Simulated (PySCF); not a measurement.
# C2H6Cl2SSi: core binding energies at several levels of theory

Aim: compute the core binding energies of C2H6Cl2SSi (`CS[SiH2]C(Cl)Cl`) at several levels, and see how far they spread and what each costs.

Programs: PySCF 2.14.0, with density-fitted response routines of our own. Each step states its level of theory. These are calculated values for one molecule in the gas phase, unless marked as measured. Atoms are numbered from 0 throughout.

## Step 1: The molecule as given

12 atoms, charge 0, multiplicity 1; geometry from: GFN2-xTB. The atoms were then displaced at random by about 0.01 Å, so the start is not that level's minimum.

Bonds of the start (Å): C0–S1 1.85, S1–Si2 2.13, Si2–C3 1.86, C3–Cl4 1.79, C3–Cl5 1.80, C0–H6 1.07, C0–H7 1.08, C0–H8 1.12, Si2–H9 1.47, Si2–H10 1.46, C3–H11 1.08.

## Step 2: Relaxing the molecule at PBE0-D3(BJ)/def2-SVP

What the job is given:

```
{"job": {"xc": "PBE0", "basis": "def2-SVP", "d3": "d3bj", "grid": 1, "shake": 0.01, "kind": "geom"}, "charge": 0, "multiplicity": 1}
C      2.476360    -0.219340     0.077820
S      0.864570    -0.476590    -0.782820
Si    -0.478720     0.256820     0.704790
C     -2.179290     0.028630    -0.018370
Cl    -2.680090    -1.687760     0.122430
Cl    -3.357110     1.039490     0.891610
H      2.528300    -0.842200     0.942270
H      3.254950    -0.436570    -0.638680
H      2.532530     0.852260     0.386800
H     -0.372510    -0.518450     1.953890
H     -0.234050     1.681580     0.938220
H     -2.315260     0.293850    -1.057550
```

Started as:

```console
OMP_NUM_THREADS=1 python probes_run.py task.json out
```

The driver reads the jobs from task.json and runs them one after another.

The program printed:

```text
step   0  E = -1686.70755494  max force = 0.031164
step   1  E = -1686.71197890  max force = 0.004645
step   2  E = -1686.71218602  max force = 0.001616
step   3  E = -1686.71229195  max force = 0.001623
step   4  E = -1686.71239311  max force = 0.001908
step   5  E = -1686.71251045  max force = 0.001998
step   6  E = -1686.71260146  max force = 0.001407
step   7  E = -1686.71263928  max force = 0.001318
step   8  E = -1686.71265771  max force = 0.000697
step   9  E = -1686.71267496  max force = 0.000517
step  10  E = -1686.71268921  max force = 0.000866
step  11  E = -1686.71270287  max force = 0.001167
step  12  E = -1686.71270961  max force = 0.000792
step  13  E = -1686.71271191  max force = 0.000231
optimisation converged
```

It took 1.9 min on 1 thread of Arm Neoverse V1, shared host; peak memory 0.55 GiB.

Step by step:

```tsv
step	energy from step 0 (eV)	largest force component (eV/Å)
0	0.0000	1.6025
1	-0.1204	0.2389
2	-0.1260	0.0831
3	-0.1289	0.0835
4	-0.1317	0.0981
5	-0.1348	0.1027
6	-0.1373	0.0724
7	-0.1384	0.0678
8	-0.1389	0.0358
9	-0.1393	0.0266
10	-0.1397	0.0445
11	-0.1401	0.0600
12	-0.1403	0.0407
13	-0.1403	0.0119
```

Close pairs (by a distance rule), those that changed most:

```tsv
bond	before (Å)	after (Å)	change (Å)
Si2–C3	1.862	1.902	+0.040
C0–H6	1.067	1.099	+0.032
Si2–H10	1.464	1.494	+0.029
C0–S1	1.845	1.825	-0.021
C0–H7	1.080	1.098	+0.018
C0–H8	1.117	1.099	-0.018
C3–H11	1.081	1.098	+0.017
Si2–H9	1.474	1.490	+0.016
```

The final coordinates are the input of the step that follows.

```tsv
at the end point	value
point group (found at 0.08 Å tolerance)	C1
rotational constants (GHz, main isotopes)	2.688, 0.788, 0.632
dipole moment (D)	2.61
```

## Step 3: X-ray photoelectron lines: SCAN, X2C

What the job is given:

```
{"job": {"kind": "xps"}, "charge": 0, "multiplicity": 1}
C      2.444930    -0.128056     0.055485
S      0.877217    -0.838732    -0.549753
Si    -0.484552     0.114463     0.794767
C     -2.193786     0.040891    -0.035593
Cl    -2.625620    -1.655436    -0.366048
Cl    -3.376993     0.840296     1.034780
H      2.670547    -0.457742     1.079219
H      3.231626    -0.502650    -0.612800
H      2.434881     0.970102     0.009514
H     -0.600444    -0.551772     2.122583
H     -0.096600     1.546028     0.972390
H     -2.221350     0.569787    -0.997229
```

Method: delta-SCF UKS SCAN, pcX-2 on the ionised atom, pcseg-1 elsewhere, spin-free X2C.

The program printed:

```text
ground state, core basis on atom 0 (C), 161 functions
  cycle   1  E = -1691.96169507  |g| = 3.59e-01
  cycle   2  E = -1691.92148198  |g| = 5.18e-01
  cycle   3  E = -1691.99654600  |g| = 1.02e-01
  cycle   4  E = -1691.99930042  |g| = 3.26e-02
  cycle   5  E = -1691.99955007  |g| = 1.26e-02
  cycle   6  E = -1691.99960002  |g| = 1.97e-03
  cycle   7  E = -1691.99959958  |g| = 4.96e-04
  E(ground) = -1692.05586829 Eh
hole in C 1s of atom 0
  cycle   1  E = -1680.70619385  |g| = 1.50e+00
  cycle   2  E = -1677.12702247  |g| = 2.51e+00
  cycle   3  E = -1678.92331511  |g| = 1.39e+00
  cycle   4  E = -1681.08731279  |g| = 5.67e-01
  cycle   5  E = -1681.22806394  |g| = 2.87e-01
  cycle   6  E = -1681.26826579  |g| = 1.46e-01
  cycle   7  E = -1681.27849845  |g| = 4.74e-02
  cycle   8  E = -1681.27986270  |g| = 1.34e-02
  cycle   9  E = -1681.27997688  |g| = 4.43e-03
  cycle  10  E = -1681.27999031  |g| = 2.08e-03
  cycle  11  E = -1681.27999596  |g| = 8.13e-04
  cycle  12  E = -1681.27999617  |g| = 3.09e-04
  E(ion) = -1681.33692876 Eh   <S^2> = 0.7747   hole on atom = 1.000   binding energy = 291.677 eV
ground state, core basis on atom 1 (S), 172 functions
  cycle   1  E = -1692.14749717  |g| = 4.05e-01
  cycle   2  E = -1692.14725271  |g| = 4.83e-02
  cycle   3  E = -1692.14639384  |g| = 7.28e-02
  cycle   4  E = -1692.14790429  |g| = 5.21e-03
  cycle   5  E = -1692.14790819  |g| = 2.55e-03
  cycle   6  E = -1692.14790808  |g| = 2.90e-04
  E(ground) = -1692.19009659 Eh
hole in S 1s of atom 1
  cycle   1  E = -1599.90595335  |g| = 5.08e+00
  cycle   2  E = -1597.56993581  |g| = 2.83e+00
  cycle   3  E = -1586.73518549  |g| = 3.33e+00
  cycle   4  E = -1600.87726412  |g| = 6.49e-01
  cycle   5  E = -1600.69248257  |g| = 9.01e-01
  cycle   6  E = -1601.12950689  |g| = 4.83e-02
  cycle   7  E = -1601.12969143  |g| = 4.65e-02
  cycle   8  E = -1601.13098484  |g| = 7.12e-03
  cycle   9  E = -1601.13100990  |g| = 2.74e-03
  cycle  10  E = -1601.13101259  |g| = 7.53e-04
  cycle  11  E = -1601.13101367  |g| = 3.11e-04
  E(ion) = -1601.16438799 Eh   <S^2> = 0.7515   hole on atom = 1.000   binding energy = 2476.936 eV
hole in S 2p of atom 1
  cycle   1  E = -1685.46586782  |g| = 1.53e+00
  cycle   2  E = -1683.10717693  |g| = 2.03e+00
  cycle   3  E = -1684.52277324  |g| = 1.33e+00
  cycle   4  E = -1685.86258261  |g| = 2.98e-01
  cycle   5  E = -1685.85632854  |g| = 3.39e-01
  cycle   6  E = -1685.91558998  |g| = 3.54e-02
  cycle   7  E = -1685.91627258  |g| = 9.43e-03
  cycle   8  E = -1685.91631788  |g| = 3.54e-03
  cycle   9  E = -1685.91632839  |g| = 1.32e-03
  cycle  10  E = -1685.91632990  |g| = 5.77e-04
  cycle  11  E = -1685.91632917  |g| = 2.91e-04
  E(ion) = -1685.96480284 Eh   <S^2> = 0.7532   hole on atom = 1.001   binding energy = 169.399 eV
  2p3/2 = 169.153 eV   2p1/2 = 170.401 eV
ground state, core basis on atom 2 (Si), 172 functions
  cycle   1  E = -1692.09503053  |g| = 2.88e-01
  cycle   2  E = -1692.09489511  |g| = 4.67e-02
  cycle   3  E = -1692.09436968  |g| = 5.76e-02
  cycle   4  E = -1692.09527557  |g| = 1.22e-02
  cycle   5  E = -1692.09530871  |g| = 2.89e-03
  cycle   6  E = -1692.09531099  |g| = 3.82e-04
  E(ground) = -1692.11028672 Eh
hole in Si 1s of atom 2
  cycle   1  E = -1623.13224395  |g| = 4.35e+00
  cycle   2  E = -1622.57490702  |g| = 2.43e+00
  cycle   3  E = -1623.21906168  |g| = 1.17e+00
  cycle   4  E = -1624.07253407  |g| = 4.63e-01
  cycle   5  E = -1624.17348813  |g| = 2.33e-01
  cycle   6  E = -1624.20061707  |g| = 7.30e-02
  cycle   7  E = -1624.20314434  |g| = 2.46e-02
  cycle   8  E = -1624.20354233  |g| = 7.71e-03
  cycle   9  E = -1624.20358052  |g| = 2.12e-03
  cycle  10  E = -1624.20358204  |g| = 1.02e-03
  cycle  11  E = -1624.20358319  |g| = 3.25e-04
  E(ion) = -1624.22639802 Eh   <S^2> = 0.7526   hole on atom = 1.000   binding energy = 1847.215 eV
hole in Si 2p of atom 2
  cycle   1  E = -1687.79402113  |g| = 1.24e+00
  cycle   2  E = -1687.22158320  |g| = 1.42e+00
  cycle   3  E = -1687.97829594  |g| = 4.69e-01
  cycle   4  E = -1688.11402984  |g| = 1.62e-01
  cycle   5  E = -1688.12595359  |g| = 8.44e-02
  cycle   6  E = -1688.12989217  |g| = 1.94e-02
  cycle   7  E = -1688.13008093  |g| = 7.33e-03
  cycle   8  E = -1688.13011396  |g| = 2.36e-03
  cycle   9  E = -1688.13011683  |g| = 7.68e-04
  cycle  10  E = -1688.13011647  |g| = 3.34e-04
  E(ion) = -1688.15653048 Eh   <S^2> = 0.7522   hole on atom = 1.003   binding energy = 107.587 eV
  2p3/2 = 107.406 eV   2p1/2 = 108.031 eV
ground state, core basis on atom 3 (C), 161 functions
  cycle   1  E = -1692.00468754  |g| = 6.22e-02
  cycle   2  E = -1692.00467719  |g| = 2.66e-02
  cycle   3  E = -1692.00470140  |g| = 2.55e-02
  cycle   4  E = -1692.00488831  |g| = 7.42e-03
  cycle   5  E = -1692.00490348  |g| = 1.37e-03
  cycle   6  E = -1692.00490527  |g| = 2.02e-04
  E(ground) = -1692.06047868 Eh
hole in C 1s of atom 3
  cycle   1  E = -1680.63886598  |g| = 1.52e+00
  cycle   2  E = -1674.57465608  |g| = 3.06e+00
  cycle   3  E = -1677.94108347  |g| = 1.78e+00
  cycle   4  E = -1681.08986602  |g| = 4.93e-01
  cycle   5  E = -1681.16845466  |g| = 3.25e-01
  cycle   6  E = -1681.22897575  |g| = 7.79e-02
  cycle   7  E = -1681.23238951  |g| = 2.74e-02
  cycle   8  E = -1681.23281367  |g| = 9.10e-03
  cycle   9  E = -1681.23286627  |g| = 3.82e-03
  cycle  10  E = -1681.23287902  |g| = 2.18e-03
  cycle  11  E = -1681.23288455  |g| = 8.07e-04
  cycle  12  E = -1681.23288523  |g| = 2.95e-04
  E(ion) = -1681.28175105 Eh   <S^2> = 0.7859   hole on atom = 1.000   binding energy = 293.304 eV
ground state, core basis on atom 4 (Cl), 172 functions
  cycle   1  E = -1692.18414783  |g| = 4.87e-01
  cycle   2  E = -1692.18427970  |g| = 4.92e-02
  cycle   3  E = -1692.18418501  |g| = 4.12e-02
  cycle   4  E = -1692.18443927  |g| = 1.03e-02
  cycle   5  E = -1692.18446705  |g| = 2.42e-03
  cycle   6  E = -1692.18447055  |g| = 5.49e-04
  cycle   7  E = -1692.18447212  |g| = 1.50e-04
  E(ground) = -1692.22760843 Eh
hole in Cl 1s of atom 4
  cycle   1  E = -1586.96888593  |g| = 5.47e+00
  cycle   2  E = -1586.16967762  |g| = 2.46e+00
  cycle   3  E = -1577.97753481  |g| = 2.95e+00
  cycle   4  E = -1588.12118782  |g| = 4.18e-01
  cycle   5  E = -1588.08415120  |g| = 5.04e-01
  cycle   6  E = -1588.21688326  |g| = 6.11e-02
  cycle   7  E = -1588.21824002  |g| = 3.45e-02
  cycle   8  E = -1588.21891626  |g| = 1.28e-02
  cycle   9  E = -1588.21900627  |g| = 3.52e-03
  cycle  10  E = -1588.21901442  |g| = 7.32e-04
  cycle  11  E = -1588.21901475  |g| = 1.88e-04
  E(ion) = -1588.26832494 Eh   <S^2> = 0.7527   hole on atom = 1.000   binding energy = 2828.876 eV
hole in Cl 2p of atom 4
  cycle   1  E = -1684.10390273  |g| = 1.70e+00
  cycle   2  E = -1682.82005374  |g| = 1.69e+00
  cycle   3  E = -1683.94990529  |g| = 9.67e-01
  cycle   4  E = -1684.53666067  |g| = 2.34e-01
  cycle   5  E = -1684.55953506  |g| = 1.69e-01
  cycle   6  E = -1684.57260045  |g| = 5.14e-02
  cycle   7  E = -1684.57403065  |g| = 1.97e-02
  cycle   8  E = -1684.57429507  |g| = 5.02e-03
  cycle   9  E = -1684.57431142  |g| = 8.69e-04
  cycle  10  E = -1684.57430922  |g| = 4.46e-04
  E(ion) = -1684.62413626 Eh   <S^2> = 0.7521   hole on atom = 1.001   binding energy = 206.901 eV
  2p3/2 = 206.299 eV   2p1/2 = 207.953 eV
```

It took 57 s on 1 thread of Arm Neoverse V1, shared host; peak memory 0.6 GiB.

Binding energies by hole, beside the orbital energy of the ground state; the difference holds orbital relaxation and, for a density functional, its self-interaction error:

```tsv
hole	stands for	environment	ΔSCF (eV; 2p as the shell's mean)	−ε (eV)	⟨S²⟩
C1s on C0	C0	methyl carbon bonded to S	291.68	275.0	0.775
S1s on S1	S1	sulfur bonded to C, Si	2476.94	2415.0	0.752
S2p on S1	S1	sulfur bonded to C, Si	169.57	158.2	0.753
Si1s on Si2	Si2	silicon bonded to C, S, 2 H	1847.21	1794.4	0.753
Si2p on Si2	Si2	silicon bonded to C, S, 2 H	107.61	97.2	0.752
C1s on C3	C3	sp3 CH bonded to 2 Cl and Si	293.30	276.9	0.786
Cl1s on Cl4	Cl4, Cl5	chlorine bonded to C	2828.88	2764.0	0.753
Cl2p on Cl4	Cl4, Cl5	chlorine bonded to C	206.85	193.8	0.752
```

Each hole run stands for the others of its class of like atoms.

With the spin-orbit splitting: S1 2p3/2 169.15, 2p1/2 170.40 eV; Si2 2p3/2 107.41, 2p1/2 108.03 eV; Cl4 2p3/2 206.30, 2p1/2 207.95 eV. The table gives each 2p level as the mean over the whole 2p shell (two parts 2p3/2, one part 2p1/2), which differs a little from the single hole in the log.

## Step 4: Core-electron binding energies: B3LYP, X2C

Same as in step 3 but for these lines:

```diff
@@ -1,2 +1,2 @@
-{"job": {"kind": "xps"}, "charge": 0, "multiplicity": 1}
+{"job": {"kind": "xps", "xc": "B3LYP"}, "charge": 0, "multiplicity": 1}
 C      2.444930    -0.128056     0.055485
```

Level: delta-SCF UKS B3LYP, pcX-2 on the ionised atom, pcseg-1 elsewhere, spin-free X2C.

The program printed:

```text
ground state, core basis on atom 0 (C), 161 functions
  cycle   1  E = -1691.96245719  |g| = 3.81e-01
  cycle   2  E = -1691.91395411  |g| = 5.81e-01
  cycle   3  E = -1692.00427666  |g| = 7.42e-02
  cycle   4  E = -1692.00562262  |g| = 2.50e-02
  cycle   5  E = -1692.00578816  |g| = 7.05e-03
  cycle   6  E = -1692.00580587  |g| = 1.25e-03
  cycle   7  E = -1692.00580455  |g| = 3.52e-04
  E(ground) = -1692.00570394 Eh
hole in C 1s of atom 0
  cycle   1  E = -1680.71986128  |g| = 1.51e+00
  cycle   2  E = -1679.09605261  |g| = 2.16e+00
  cycle   3  E = -1681.11929795  |g| = 4.97e-01
  cycle   4  E = -1681.25431630  |g| = 2.32e-01
  cycle   5  E = -1681.28184109  |g| = 9.10e-02
  cycle   6  E = -1681.28552066  |g| = 3.41e-02
  cycle   7  E = -1681.28609738  |g| = 6.97e-03
  cycle   8  E = -1681.28612864  |g| = 2.40e-03
  cycle   9  E = -1681.28613349  |g| = 8.53e-04
  cycle  10  E = -1681.28613487  |g| = 4.38e-04
  E(ion) = -1681.28609106 Eh   <S^2> = 0.7622   hole on atom = 1.000   binding energy = 291.696 eV
ground state, core basis on atom 1 (S), 172 functions
  cycle   1  E = -1692.14119610  |g| = 2.23e-01
  cycle   2  E = -1692.14130648  |g| = 3.71e-02
  cycle   3  E = -1692.14133748  |g| = 2.28e-02
  cycle   4  E = -1692.14142316  |g| = 5.09e-03
  cycle   5  E = -1692.14143212  |g| = 1.17e-03
  cycle   6  E = -1692.14143119  |g| = 1.43e-04
  E(ground) = -1692.14142318 Eh
hole in S 1s of atom 1
  cycle   1  E = -1599.98247560  |g| = 5.14e+00
  cycle   2  E = -1598.30430457  |g| = 2.66e+00
  cycle   3  E = -1590.37773838  |g| = 3.10e+00
  cycle   4  E = -1600.99957780  |g| = 5.79e-01
  cycle   5  E = -1600.97187762  |g| = 6.57e-01
  cycle   6  E = -1601.19321079  |g| = 5.24e-02
  cycle   7  E = -1601.19423539  |g| = 3.58e-02
  cycle   8  E = -1601.19498784  |g| = 4.42e-03
  cycle   9  E = -1601.19499934  |g| = 1.81e-03
  cycle  10  E = -1601.19499785  |g| = 6.73e-04
  cycle  11  E = -1601.19499919  |g| = 1.29e-04
  E(ion) = -1601.19499935 Eh   <S^2> = 0.7515   hole on atom = 1.000   binding energy = 2474.778 eV
hole in S 2p of atom 1
  cycle   1  E = -1685.48879531  |g| = 1.53e+00
  cycle   2  E = -1685.21988455  |g| = 1.38e+00
  cycle   3  E = -1685.86929925  |g| = 2.90e-01
  cycle   4  E = -1685.92027471  |g| = 1.04e-01
  cycle   5  E = -1685.92608831  |g| = 3.98e-02
  cycle   6  E = -1685.92699595  |g| = 7.54e-03
  cycle   7  E = -1685.92702140  |g| = 3.14e-03
  cycle   8  E = -1685.92702654  |g| = 1.07e-03
  cycle   9  E = -1685.92702583  |g| = 2.42e-04
  E(ion) = -1685.92703183 Eh   <S^2> = 0.7519   hole on atom = 1.001   binding energy = 169.102 eV
  2p3/2 = 168.805 eV   2p1/2 = 170.035 eV
ground state, core basis on atom 2 (Si), 172 functions
  cycle   1  E = -1692.07359579  |g| = 1.64e-01
  cycle   2  E = -1692.07364664  |g| = 3.81e-02
  cycle   3  E = -1692.07362552  |g| = 2.93e-02
  cycle   4  E = -1692.07380134  |g| = 9.96e-03
  cycle   5  E = -1692.07382433  |g| = 1.49e-03
  cycle   6  E = -1692.07382439  |g| = 1.51e-04
  E(ground) = -1692.07386044 Eh
hole in Si 1s of atom 2
  cycle   1  E = -1623.14990880  |g| = 4.39e+00
  cycle   2  E = -1623.05531274  |g| = 2.23e+00
  cycle   3  E = -1623.68159676  |g| = 9.25e-01
  cycle   4  E = -1624.15570628  |g| = 3.70e-01
  cycle   5  E = -1624.23048834  |g| = 1.44e-01
  cycle   6  E = -1624.24024945  |g| = 4.44e-02
  cycle   7  E = -1624.24121250  |g| = 1.14e-02
  cycle   8  E = -1624.24129901  |g| = 2.69e-03
  cycle   9  E = -1624.24130412  |g| = 4.54e-04
  E(ion) = -1624.24132094 Eh   <S^2> = 0.7520   hole on atom = 1.000   binding energy = 1845.817 eV
hole in Si 2p of atom 2
  cycle   1  E = -1687.78086519  |g| = 1.24e+00
  cycle   2  E = -1687.51171029  |g| = 1.23e+00
  cycle   3  E = -1688.04425406  |g| = 3.41e-01
  cycle   4  E = -1688.11486661  |g| = 1.11e-01
  cycle   5  E = -1688.12030510  |g| = 5.78e-02
  cycle   6  E = -1688.12203013  |g| = 1.06e-02
  cycle   7  E = -1688.12209445  |g| = 2.31e-03
  cycle   8  E = -1688.12209883  |g| = 6.74e-04
  cycle   9  E = -1688.12209825  |g| = 2.64e-04
  E(ion) = -1688.12213259 Eh   <S^2> = 0.7523   hole on atom = 1.002   binding energy = 107.532 eV
  2p3/2 = 107.355 eV   2p1/2 = 107.975 eV
ground state, core basis on atom 3 (C), 161 functions
  cycle   1  E = -1692.00907803  |g| = 4.89e-02
  cycle   2  E = -1692.00872783  |g| = 4.67e-02
  cycle   3  E = -1692.00920082  |g| = 2.07e-02
  cycle   4  E = -1692.00930596  |g| = 2.91e-03
  cycle   5  E = -1692.00931066  |g| = 4.42e-04
  E(ground) = -1692.00902956 Eh
hole in C 1s of atom 3
  cycle   1  E = -1680.64943870  |g| = 1.52e+00
  cycle   2  E = -1674.78491735  |g| = 3.07e+00
  cycle   3  E = -1680.57135251  |g| = 9.62e-01
  cycle   4  E = -1681.17583537  |g| = 3.52e-01
  cycle   5  E = -1681.21629355  |g| = 2.04e-01
  cycle   6  E = -1681.23577251  |g| = 1.93e-02
  cycle   7  E = -1681.23599286  |g| = 7.53e-03
  cycle   8  E = -1681.23602461  |g| = 3.65e-03
  cycle   9  E = -1681.23603123  |g| = 1.11e-03
  cycle  10  E = -1681.23603459  |g| = 4.99e-04
  E(ion) = -1681.23574694 Eh   <S^2> = 0.7665   hole on atom = 1.000   binding energy = 293.156 eV
ground state, core basis on atom 4 (Cl), 172 functions
  cycle   1  E = -1692.19145435  |g| = 2.65e-01
  cycle   2  E = -1692.19147313  |g| = 5.33e-02
  cycle   3  E = -1692.19126394  |g| = 5.01e-02
  cycle   4  E = -1692.19177094  |g| = 1.34e-02
  cycle   5  E = -1692.19181399  |g| = 2.28e-03
  cycle   6  E = -1692.19181395  |g| = 3.42e-04
  E(ground) = -1692.19186753 Eh
hole in Cl 1s of atom 4
  cycle   1  E = -1587.06681097  |g| = 5.52e+00
  cycle   2  E = -1586.32784961  |g| = 2.44e+00
  cycle   3  E = -1579.41832844  |g| = 2.93e+00
  cycle   4  E = -1588.22748899  |g| = 4.07e-01
  cycle   5  E = -1588.22063467  |g| = 4.47e-01
  cycle   6  E = -1588.31907311  |g| = 5.05e-02
  cycle   7  E = -1588.32012308  |g| = 2.85e-02
  cycle   8  E = -1588.32062646  |g| = 7.89e-03
  cycle   9  E = -1588.32066160  |g| = 2.10e-03
  cycle  10  E = -1588.32066564  |g| = 6.57e-04
  cycle  11  E = -1588.32066494  |g| = 2.08e-04
  E(ion) = -1588.32071419 Eh   <S^2> = 0.7513   hole on atom = 1.000   binding energy = 2826.478 eV
hole in Cl 2p of atom 4
  cycle   1  E = -1684.13200013  |g| = 1.66e+00
  cycle   2  E = -1682.92358115  |g| = 1.66e+00
  cycle   3  E = -1684.10293241  |g| = 8.71e-01
  cycle   4  E = -1684.56592678  |g| = 2.19e-01
  cycle   5  E = -1684.59004915  |g| = 1.45e-01
  cycle   6  E = -1684.59990634  |g| = 3.65e-02
  cycle   7  E = -1684.60068964  |g| = 1.15e-02
  cycle   8  E = -1684.60077709  |g| = 2.88e-03
  cycle   9  E = -1684.60078082  |g| = 4.79e-04
  E(ion) = -1684.60082051 Eh   <S^2> = 0.7533   hole on atom = 1.001   binding energy = 206.563 eV
  2p3/2 = 205.843 eV   2p1/2 = 207.502 eV
```

It took 92 s on 1 thread of Arm Neoverse V1, shared host; peak memory 0.79 GiB.

The holes in one table. −ε is the ground-state orbital energy:

```tsv
hole	stands for	environment	ΔSCF (eV; 2p as the shell's mean)	−ε (eV)	⟨S²⟩
C1s on C0	C0	methyl carbon bonded to S	291.70	278.2	0.762
S1s on S1	S1	sulfur bonded to C, Si	2474.78	2425.2	0.752
S2p on S1	S1	sulfur bonded to C, Si	169.22	160.4	0.752
Si1s on Si2	Si2	silicon bonded to C, S, 2 H	1845.82	1803.9	0.752
Si2p on Si2	Si2	silicon bonded to C, S, 2 H	107.56	99.7	0.752
C1s on C3	C3	sp3 CH bonded to 2 Cl and Si	293.16	280.2	0.767
Cl1s on Cl4	Cl4, Cl5	chlorine bonded to C	2826.48	2772.5	0.751
Cl2p on Cl4	Cl4, Cl5	chlorine bonded to C	206.40	196.6	0.753
```

Each hole run stands for the others of its class of like atoms.

With the spin-orbit splitting: S1 2p3/2 168.81, 2p1/2 170.04 eV; Si2 2p3/2 107.35, 2p1/2 107.97 eV; Cl4 2p3/2 205.84, 2p1/2 207.50 eV. The table gives each 2p level as the mean over the whole 2p shell (two parts 2p3/2, one part 2p1/2), which differs a little from the single hole in the log.

[end of part 1 of 4]
